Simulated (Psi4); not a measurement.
**GeH2O2 (SMILES [OH][Ge][OH]): a chain of runs**

Wanted: a structure relaxation (PBE0/STO-3G), then the harmonic vibrations of GeH2O2. Input form: an ASE script.

The results are computed with Psi4 1.11.

## (1) The system as given

The species is GeH2O2 (5 atoms), meant as a singlet with charge 0. SMILES: `[OH][Ge][OH]`. The shape is that of a PBE0-D4/def2-TZVP optimisation. This is one conformer, not always the lowest. The run starts from this shape.

Bond lengths: O1–Ge2 1.790 Å, Ge2–O3 1.790 Å, O1–H4 0.961 Å, O3–H5 0.961 Å. Angles: O1–Ge2–O3 102.4°, Ge2–O1–H4 118.8°, Ge2–O3–H5 118.8°.

## (2) A structure relaxation at PBE0/STO-3G (density fitting with def2-universal-jkfit) (run 1)

run_ase.py

```python
import numpy as np
from ase.calculators.psi4 import Psi4
from ase import Atoms
from ase.optimize import LBFGS

a = Atoms(['O', 'Ge', 'O', 'H', 'H'], positions=[
    [-1.341000, -0.099500, -0.377400],
    [-0.316400, -0.895800, 0.855300],
    [1.281900, -0.142300, 0.570200],
    [-0.940900, 0.550800, -0.961500],
    [1.366400, 0.513200, -0.127900],
])
calc = Psi4(atoms=a, method='pbe0', basis='STO-3G', memory='1600MB', num_threads=1, charge=0, multiplicity=1, label='psi4-calc', reference='rks')
calc.psi4.set_options({'df_basis_scf': 'def2-universal-jkfit'})
a.calc = calc

opt = LBFGS(a)
done = opt.run(fmax=0.01, steps=40)
print('converged:', done)
for s, p in zip(a.symbols, a.positions):
    print(f'{s:2s} {p[0]:12.6f} {p[1]:12.6f} {p[2]:12.6f}')
```

Run with:

```
$ python run_ase.py
```

psi4-calc.dat:

```text
gradient() will perform analytic gradient computation.

   => Loading Basis Set <=

    Name: STO-3G
    Role: ORBITAL
    Keyword: BASIS

         ---------------------------------------------------------
                                   SCF
                              RKS Reference
                        1 Threads,   1525 MiB Core
         ---------------------------------------------------------

  ==> Geometry <==

    Molecular point group: c1
    Full point group: C1

    Geometry (in Angstrom), charge = 0, multiplicity = 1:

       Center              X                  Y                   Z               Mass
    ------------   -----------------  -----------------  -----------------  -----------------
         O           -1.022737209731     0.515599338168    -0.922932931133    15.994914619570
         GE          -0.091472426035    -0.246541968650     0.242042384924    73.921177761000
         O            1.390783723989     0.476224608909    -0.050940186389    15.994914619570
         H           -0.505801935697     1.186446436487    -1.488093942479     1.007825032230
         H            1.373886043126     1.155759068945    -0.808972237228     1.007825032230

  Running in c1 symmetry.

  Rotational constants: A =      0.53043  B =      0.30822  C =      0.19495 [cm^-1]
  Rotational constants: A =  15901.96509  B =   9240.35234  C =   5844.32068 [MHz]
  Nuclear repulsion =  201.775349069687962

  Charge       = 0
  Multiplicity = 1
  Electrons    = 50
  Nalpha       = 25
  Nbeta        = 25

  ==> Algorithm <==

  SCF Algorithm Type is DF.
  DIIS enabled.
  MOM disabled.
  Fractional occupation disabled.
  Guess Type is SAD.
  Energy threshold   = 1.00e-08
  Density threshold  = 1.00e-08
  Integral threshold = 1.00e-12

  ==> Primary Basis <==

  Basis Set: STO-3G
    Blend: STO-3G
    Number of shells: 16
    Number of basis functions: 30
    Number of Cartesian functions: 31
    Spherical Harmonics?: true
    Max angular momentum: 2

  ==> DFT Potential <==

   => LibXC <=

    Version 7.1.2

   => Composite Functional: PBE0 <=

    PBE0 Hyb-GGA Exchange-Correlation Functional

    Deriv               =              1
    GGA                 =           TRUE
    Meta                =          FALSE

    Exchange Hybrid     =           TRUE
    MP2 Hybrid          =          FALSE

   => Exchange Functionals <=

    0.7500   Perdew, Burke & Ernzerhof

   => Exact (HF) Exchange <=

    0.2500               HF

   => Correlation Functionals <=

    1.0000   Perdew, Burke & Ernzerhof

   => LibXC Density Thresholds  <==

    XC_HYB_GGA_XC_PBEH:  1.00E-15

   => Molecular Quadrature <=

    Radial Scheme          =       TREUTLER
    Pruning Scheme         =           NONE
    Nuclear Scheme         =       TREUTLER

    Blocking Scheme        =         OCTREE
    BS radius alpha        =              1
    Pruning alpha          =              1
    Radial Points          =             75
    Spherical Points       =            302
    Total Points           =         106051
    Total Blocks           =            848
    Max Points             =            256
    Max Functions          =             29
    Weights Tolerance      =       1.00E-15

   => Loading Basis Set <=

    Name: DEF2-UNIVERSAL-JKFIT
    Role: JKFIT
    Keyword: DF_BASIS_SCF

  ==> Integral Setup <==

  DFHelper Memory: AOs need 0.005 GiB; user supplied 1.052 GiB.
  SCF_SUBTYPE=INCORE selected. In-core MEM_DF algorithm will be used.
  Using in-core AOs.

  ==> MemDFJK: Density-Fitted J/K Matrices <==

    J tasked:                   Yes
    K tasked:                   Yes
    wK tasked:                   No
    Memory [MiB]:              1077
    Algorithm:                 Core
    Schwarz Cutoff:           1E-12
    Mask sparsity (%):       2.4444
    Fitting Condition:        1E-10

   => Auxiliary Basis Set <=

  Basis Set: DEF2-UNIVERSAL-JKFIT
    Blend: DEF2-UNIVERSAL-JKFIT
    Number of shells: 122
    Number of basis functions: 456
    Number of Cartesian functions: 597
    Spherical Harmonics?: true
    Max angular momentum: 5

  Cached 100.0% of DFT collocation blocks in 0.066 [GiB].

  Minimum eigenvalue in the overlap matrix is 3.2459572600E-01.
  Reciprocal condition number of the overlap matrix is 1.5651763134E-01.
    Using symmetric orthogonalization.

  ==> Pre-Iterations <==

  SCF Guess: Superposition of Atomic Densities via on-the-fly atomic UHF (no occupation information).

   -------------------------
    Irrep   Nso     Nmo
   -------------------------
     A         30      30
   -------------------------
    Total      30      30
   -------------------------

  ==> Iterations <==

                           Total Energy        Delta E     RMS |[F,P]|

   @DF-RKS iter SAD: -2199.76429957683922   -2.19976e+03   0.00000e+00
   @DF-RKS iter   1: -2201.80204545602055   -2.03775e+00   2.42973e-02 ADIIS/DIIS
   @DF-RKS iter   2: -2179.26858879302335    2.25335e+01   1.67415e-01 ADIIS
   @DF-RKS iter   3: -2201.93090096207925   -2.26623e+01   2.11160e-02 ADIIS/DIIS
   @DF-RKS iter   4: -2202.24232381869069   -3.11423e-01   2.40383e-03 ADIIS/DIIS
   @DF-RKS iter   5: -2202.24560369438768   -3.27988e-03   9.14478e-04 ADIIS/DIIS
   @DF-RKS iter   6: -2202.24613596356676   -5.32269e-04   3.03450e-05 DIIS
   @DF-RKS iter   7: -2202.24613772376233   -1.76020e-06   3.42770e-06 DIIS
   @DF-RKS iter   8: -2202.24613775340003   -2.96377e-08   1.09744e-06 DIIS
   @DF-RKS iter   9: -2202.24613775549642   -2.09639e-09   7.76415e-07 DIIS
   @DF-RKS iter  10: -2202.24613775588386   -3.87445e-10   2.30072e-07 DIIS
   @DF-RKS iter  11: -2202.24613775592707   -4.32010e-11   1.64920e-08 DIIS
   @DF-RKS iter  12: -2202.24613775592888   -1.81899e-12   7.83996e-10 DIIS
  Energy and wave function converged.

  ==> Post-Iterations <==

   Electrons on quadrature grid:
      Ntotal   =   49.9999884506 ; deviation = -1.155e-05

    Orbital Energies [Eh]
    ---------------------

    Doubly Occupied:

       1A   -394.449662     2A    -48.082515     3A    -43.682099
       4A    -43.681044     5A    -43.680467     6A    -18.915881
       7A    -18.915625     8A     -5.555436     9A     -3.768129
      10A     -3.766154    11A     -3.762535    12A     -0.981600
      13A     -0.943386    14A     -0.486799    15A     -0.434899
      16A     -0.306969    17A     -0.262931    18A     -0.243105
      19A     -0.220727    20A     -0.212657    21A     -0.185708
      22A     -0.184855    23A     -0.164300    24A     -0.146718
      25A     -0.141007

    Virtual:

      26A      0.101256    27A      0.262401    28A      0.287512
      29A      0.393474    30A      0.467373

    Final Occupation by Irrep:
              A
    DOCC [    25 ]
    NA   [    25 ]
    NB   [    25 ]

  @DF-RKS Final Energy: -2202.24613775592888

   => Energetics <=

    Nuclear Repulsion Energy =            201.7753490696879624
    One-Electron Energy =               -3490.0116314084457372
    Two-Electron Energy =                1159.6125436446075128
    DFT Exchange-Correlation Energy =     -73.6223990617786228
    Empirical Dispersion Energy =           0.0000000000000000
    VV10 Nonlocal Energy =                  0.0000000000000000
    Total Energy =                      -2202.2461377559288849

Computation Completed

Properties will be evaluated at   0.000000,   0.000000,   0.000000 [a0]

Properties computed using the SCF density matrix

 Multipole Moments:

 ------------------------------------------------------------------------------------
     Multipole            Electronic (a.u.)      Nuclear  (a.u.)        Total (a.u.)
 ------------------------------------------------------------------------------------

 L = 1.  Multiply by 2.5417464519 to convert [e a0] to [Debye]
 Dipole X            :         -1.4238503            1.6730475            0.2491971
 Dipole Y            :         -3.8385290            4.5116344            0.6731053
 Dipole Z            :          3.7676443           -4.4270516           -0.6594072
 Magnitude           :                                                    0.9746732

 ------------------------------------------------------------------------------------

	total time  =          3 seconds =       0.05 minutes

         ------------------------------------------------------------
                                   SCF GRAD
         ------------------------------------------------------------

  ==> Geometry <==

    Molecular point group: c1
    Full point group: C1

    Geometry (in Angstrom), charge = 0, multiplicity = 1:

       Center              X                  Y                   Z               Mass
    ------------   -----------------  -----------------  -----------------  -----------------
         O           -1.022737209731     0.515599338168    -0.922932931133    15.994914619570
         GE          -0.091472426035    -0.246541968650     0.242042384924    73.921177761000
         O            1.390783723989     0.476224608909    -0.050940186389    15.994914619570
         H           -0.505801935697     1.186446436487    -1.488093942479     1.007825032230
         H            1.373886043126     1.155759068945    -0.808972237228     1.007825032230

  Nuclear repulsion =  201.775349069687962

  ==> Basis Set <==

  Basis Set: STO-3G
    Blend: STO-3G
    Number of shells: 16
    Number of basis functions: 30
    Number of Cartesian functions: 31
    Spherical Harmonics?: true
    Max angular momentum: 2

  ==> DFJKGrad: Density-Fitted SCF Gradients <==

    Gradient:                    1
    J tasked:                  Yes
    K tasked:                  Yes
    wK tasked:                  No
    Integrals threads:           1
    Memory [MiB]:             1144
    Schwarz Cutoff:          1E-12
    Fitting Condition:       1E-10

   => Auxiliary Basis Set <=

  Basis Set: DEF2-UNIVERSAL-JKFIT
    Blend: DEF2-UNIVERSAL-JKFIT
    Number of shells: 122
    Number of basis functions: 456
    Number of Cartesian functions: 597
    Spherical Harmonics?: true
    Max angular momentum: 5

  ==> DFT Potential <==

   => LibXC <=

    Version 7.1.2

   => Composite Functional: PBE0 <=

    PBE0 Hyb-GGA Exchange-Correlation Functional

    Deriv               =              1
    GGA                 =           TRUE
    Meta                =          FALSE

    Exchange Hybrid     =           TRUE
    MP2 Hybrid          =          FALSE

   => Exchange Functionals <=

    0.7500   Perdew, Burke & Ernzerhof

   => Exact (HF) Exchange <=

    0.2500               HF

   => Correlation Functionals <=

    1.0000   Perdew, Burke & Ernzerhof

   => LibXC Density Thresholds  <==

    XC_HYB_GGA_XC_PBEH:  1.00E-15

   => Molecular Quadrature <=

    Radial Scheme          =       TREUTLER
    Pruning Scheme         =           NONE
    Nuclear Scheme         =       TREUTLER

    Blocking Scheme        =         OCTREE
    BS radius alpha        =              1
    Pruning alpha          =              1
    Radial Points          =             75
    Spherical Points       =            302
    Total Points           =         106051
    Total Blocks           =            848
    Max Points             =            256
    Max Functions          =             29
    Weights Tolerance      =       1.00E-15

  -Total Gradient:
     Atom            X                  Y                   Z
    ------   -----------------  -----------------  -----------------
       1        0.000015975246     0.000062360128    -0.000109335306
       2        0.000016404588     0.000082587285    -0.000042686597
       3        0.000062238920     0.000061820716    -0.000092377438
       4       -0.000003394840     0.000024713807    -0.000004470776
       5        0.000003040552     0.000022674760    -0.000000620438

	total time  =          0 seconds =       0.00 minutes
```

On the terminal:

```text
Step     Time          Energy          fmax
LBFGS:    0 hh:mm:ss   -59925.560917        5.168804
LBFGS:    1 hh:mm:ss   -59925.898238        2.423925
LBFGS:    2 hh:mm:ss   -59926.052439        1.046668
LBFGS:    3 hh:mm:ss   -59926.093888        0.445789
LBFGS:    4 hh:mm:ss   -59926.100581        0.282732
LBFGS:    5 hh:mm:ss   -59926.110445        0.339773
LBFGS:    6 hh:mm:ss   -59926.117106        0.321043
LBFGS:    7 hh:mm:ss   -59926.125737        0.355192
LBFGS:    8 hh:mm:ss   -59926.136537        0.396938
LBFGS:    9 hh:mm:ss   -59926.153827        0.606993
LBFGS:   10 hh:mm:ss   -59926.166376        0.406814
LBFGS:   11 hh:mm:ss   -59926.169544        0.090523
LBFGS:   12 hh:mm:ss   -59926.169740        0.032401
LBFGS:   13 hh:mm:ss   -59926.169775        0.006551
converged: True
O     -1.243324    -0.121090    -0.321035
Ge    -0.312059    -0.883231     0.843940
O      1.170197    -0.160465     0.550958
H     -0.726388     0.549757    -0.886196
H      1.153300     0.519070    -0.207074
```

It took 37 s on 1 thread of Intel Xeon Platinum 8375C at 2.90GHz (Ice Lake), shared host; peak memory 0.51 GiB.

Steps, from the record of the run:

```csv
step,energy from the first frame kept (eV),largest force (eV/Å)
0,0.0000,5.1688
1,-0.3373,2.4239
2,-0.4915,1.0467
3,-0.5330,0.4458
4,-0.5397,0.2827
5,-0.5495,0.3398
6,-0.5562,0.3210
7,-0.5648,0.3552
8,-0.5756,0.3969
9,-0.5929,0.6070
10,-0.6055,0.4068
11,-0.6086,0.0905
12,-0.6088,0.0324
13,-0.6089,0.0066
```

After the run. Bond lengths: O1–Ge2 1.675 Å, Ge2–O3 1.675 Å, O1–H4 1.018 Å, O3–H5 1.018 Å. Angles: O1–Ge2–O3 100.0°, Ge2–O1–H4 113.8°, Ge2–O3–H5 113.8°.

## (3) Vibrational wavenumbers at PBE0/STO-3G (density fitting with def2-universal-jkfit) (run 2)

geh2o2.xyz

```xyz
5
GeH2O2
O     -1.244231    -0.123852    -0.318720
Ge    -0.312967    -0.885993     0.846255
O      1.169290    -0.163227     0.553273
H     -0.727296     0.546995    -0.883881
H      1.152392     0.516308    -0.204759
```

run.py

```python
import numpy as np
from ase.calculators.psi4 import Psi4
from ase.io import read
from ase.vibrations import Vibrations

mol = read('geh2o2.xyz')
calc = Psi4(atoms=mol, method='pbe0', basis='STO-3G', memory='1600MB', num_threads=1, charge=0, multiplicity=1, label='calc')
calc.psi4.set_options({'df_basis_scf': 'def2-universal-jkfit'})
mol.calc = calc

vib = Vibrations(mol, delta=0.02)
vib.run()
vib.summary()
```

Run with:

```
$ python run.py
```

calc.dat, cut to the lines that bear on the results:

```text
[...]
  Running in c1 symmetry.
[...]
  Nuclear repulsion =  201.864864238069345
[...]
  Multiplicity = 1
[...]
  Nalpha       = 25
  Nbeta        = 25
[...]
    Number of basis functions: 30
[...]
   @DF-RKS iter   1: -2201.80365112042091   -2.02793e+00   2.42715e-02 ADIIS/DIIS
[...]
   @DF-RKS iter  12: -2202.24593547503582    9.09495e-13   2.49587e-09 DIIS
[...]
  @DF-RKS Final Energy: -2202.24593547503582
   => Energetics <=
    Nuclear Repulsion Energy =            201.8648642380693445
    One-Electron Energy =               -3490.1899632428321638
    Two-Electron Energy =                1159.7059181960646583
    DFT Exchange-Correlation Energy =     -73.6267546663376748
    Empirical Dispersion Energy =           0.0000000000000000
    VV10 Nonlocal Energy =                  0.0000000000000000
    Total Energy =                      -2202.2459354750353668
[...]
 Multipole Moments:
 ------------------------------------------------------------------------------------
     Multipole            Electronic (a.u.)      Nuclear  (a.u.)        Total (a.u.)
 ------------------------------------------------------------------------------------
 L = 1.  Multiply by 2.5417464519 to convert [e a0] to [Debye]
 Dipole X            :         -1.4225371            1.6730503            0.2505132
 Dipole Y            :         -3.8284448            4.5116329            0.6831882
 Dipole Z            :          3.7480558           -4.4069015           -0.6588457
 Magnitude           :                                                    0.9816214
[...]
  -Total Gradient:
     Atom            X                  Y                   Z
    ------   -----------------  -----------------  -----------------
       1       -0.000131018094    -0.000203646683     0.000035831681
       2       -0.000623518451     0.000334881523    -0.000252303495
       3        0.000778018311     0.009775818805    -0.010823927594
       4        0.000147960070    -0.000015369131    -0.000007321406
       5       -0.000076681181    -0.009637055003     0.010798501770
[...]
```

On the terminal:

```text
---------------------
  #    meV     cm^-1
---------------------
  0    2.6i     20.6i
  1    0.9i      7.2i
  2    0.8i      6.1i
  3    0.3i      2.2i
  4    0.4       3.0
  5    1.3      10.2
  6   43.2     348.1
  7   63.8     514.8
  8   64.9     523.3
  9   74.8     602.9
 10   87.4     705.3
 11  125.2    1010.0
 12  137.6    1109.5
 13  460.9    3717.4
 14  462.6    3730.8
---------------------
Zero-point energy: 0.761 eV
```

Wall time 84 s (1 thread of Intel Xeon Platinum 8375C at 2.90GHz (Ice Lake), shared host); peak memory 0.75 GiB.

## (4) Summary of results

| quantity | value |
| --- | --- |
| run 1, PBE0/STO-3G: total energy at the end | -2202.24614 Eh |
| run 1, PBE0/STO-3G: dipole moment | 2.48 D |
| run 1, PBE0/STO-3G: HOMO energy | -3.84 eV |
| run 1, PBE0/STO-3G: LUMO energy | 2.76 eV |
| run 1, PBE0/STO-3G: HOMO–LUMO gap | 6.59 eV |

**Reading.** The optimisation (run 1, PBE0/STO-3G) took 13 steps and changed the energy by -0.609 eV.
